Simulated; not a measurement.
Consider vertical spin-state energies of C₂H₅AlO, SMILES [CH3][AlH][CH]=O (Python API).

The script, `spin.py`:
```python
"""Gap between spin states of C2H5AlO at one geometry."""

import dft as az


def main() -> None:
    geometry = (
        az.Crystal.molecule()
        .atom("C", [-0.6341, 0.7768, -1.1041])
        .atom("Al", [-0.1883, -0.7612, -0.0125])
        .atom("C", [0.8906, -0.5019, 1.5788])
        .atom("O", [1.2306, 0.6328, 1.9963])
        .atom("H", [0.1163, 1.0085, -1.8805])
        .atom("H", [-0.7986, 1.7245, -0.461])
        .atom("H", [-1.613, 0.6224, -1.6351])
        .atom("H", [-0.2461, -2.2015, -0.6561])
        .atom("H", [1.331, -1.3467, 2.157])
    )

    base = geometry.calculation()
    base = base.basis(gaussian="def2-SVPD")
    base = base.functional("r2scan0")
    found = {}
    for unpaired in [0, 2, 4]:
        rep = base.spin("collinear", total=unpaired).run(threads=1).report
        s = unpaired / 2
        found[unpaired] = rep["free_energy_ev"]
        print(f"2S+1 = {unpaired + 1}: E = {found[unpaired]:.5f} eV, <S^2> = {abs(rep['mean_field']['state']['spin_squared']):.3f} (pure state {s * (s + 1):.2f})")
    lowest = min(found, key=found.get)
    for unpaired, e in found.items():
        print(f"multiplicity {unpaired + 1}: {(e - found[lowest]):.3f} eV above the lowest")


if __name__ == "__main__":
    main()
```

Which spin state is lowest at this geometry, and how far above lie the others?

In order: multiplicity 1 (+0.00 eV), multiplicity 3 (+1.25 eV) and multiplicity 5 (+6.80 eV), all at the one geometry.

The output:

```console
$ python spin.py
2S+1 = 1: E = -10789.32110 eV, <S^2> = 0.000 (pure state 0.00)
2S+1 = 3: E = -10788.06875 eV, <S^2> = 2.013 (pure state 2.00)
2S+1 = 5: E = -10782.51727 eV, <S^2> = 6.028 (pure state 6.00)
multiplicity 1: 0.000 eV above the lowest
multiplicity 3: 1.252 eV above the lowest
multiplicity 5: 6.804 eV above the lowest
```

Notes:
- Total energies depend on the basis set; only differences at equal settings carry meaning.
- The geometry is a force-field or estimated start, not a minimum of this method, and the basis set is short of its limit. All parts are taken at fixed geometry, without zero-point energy.
- Finished in 56 s on 1 thread of Arm Neoverse V1 (shared host), peak memory 0.42 GiB.
